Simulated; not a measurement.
# C2H4NSi: the cost of one run

Method: RKS PBE0/def2-SVP.

## (1) Starting point

Bond lengths: C1–C2 1.242 Å, C2–N3 1.280 Å, N3–Si4 1.832 Å, N3–H5 1.024 Å, Si4–H6 1.454 Å, Si4–H7 1.481 Å, Si4–H8 1.463 Å. Angles: C1–C2–N3 145.7°, C2–N3–Si4 127.2°, C2–N3–H5 114.7°, Si4–N3–H5 118.1°, N3–Si4–H6 106.2°, N3–Si4–H7 92.2°, N3–Si4–H8 101.6°, H6–Si4–H7 118.0°, H6–Si4–H8 120.5°, H7–Si4–H8 112.2°.

Structure file:

```xyz
8

C     2.0743   -0.7282   -1.5661
C     1.3837   -0.7510   -0.5339
N     0.6630   -0.0657    0.2723
Si   -1.1344    0.2629    0.1446
H     1.1730    0.3421    1.0611
H    -1.6034   -0.4902   -1.0068
H    -1.3909   -0.2954    1.4920
H    -1.1652    1.7255    0.1366
```

## (2) Relaxing the start

Input file input.yaml:

```yaml
crystal:
  periodic: [false, false, false]
  atoms:
    - { symbol: C, position_ang: [2.07426, -0.72818, -1.56608] }
    - { symbol: C, position_ang: [1.38373, -0.75104, -0.53385] }
    - { symbol: "N", position_ang: [0.66299, -0.06573, 0.27234] }
    - { symbol: Si, position_ang: [-1.13441, 0.26294, 0.14459] }
    - { symbol: H, position_ang: [1.173, 0.34209, 1.06114] }
    - { symbol: H, position_ang: [-1.60343, -0.49022, -1.00677] }
    - { symbol: H, position_ang: [-1.39091, -0.29538, 1.49203] }
    - { symbol: H, position_ang: [-1.16524, 1.72552, 0.13659] }
total_charge: 1
basis:
  gaussian: { orbitals: def2-SVP }
hamiltonian:
  xc: pbe0
relax:
  f_tol: 0.02
  max_steps: 40
scf:
  lower_state_search: "off"
```

Started as:

```sh
> dft run input.yaml --threads 1 --pin off --max-ram 2048MiB --backend cpu --events-out ev --progress --plain --runs-dir out
```

What time and memory should one allow on 1 thread of an Arm CPU, shared host?

About 20 s, with a peak of 0.13 GiB.
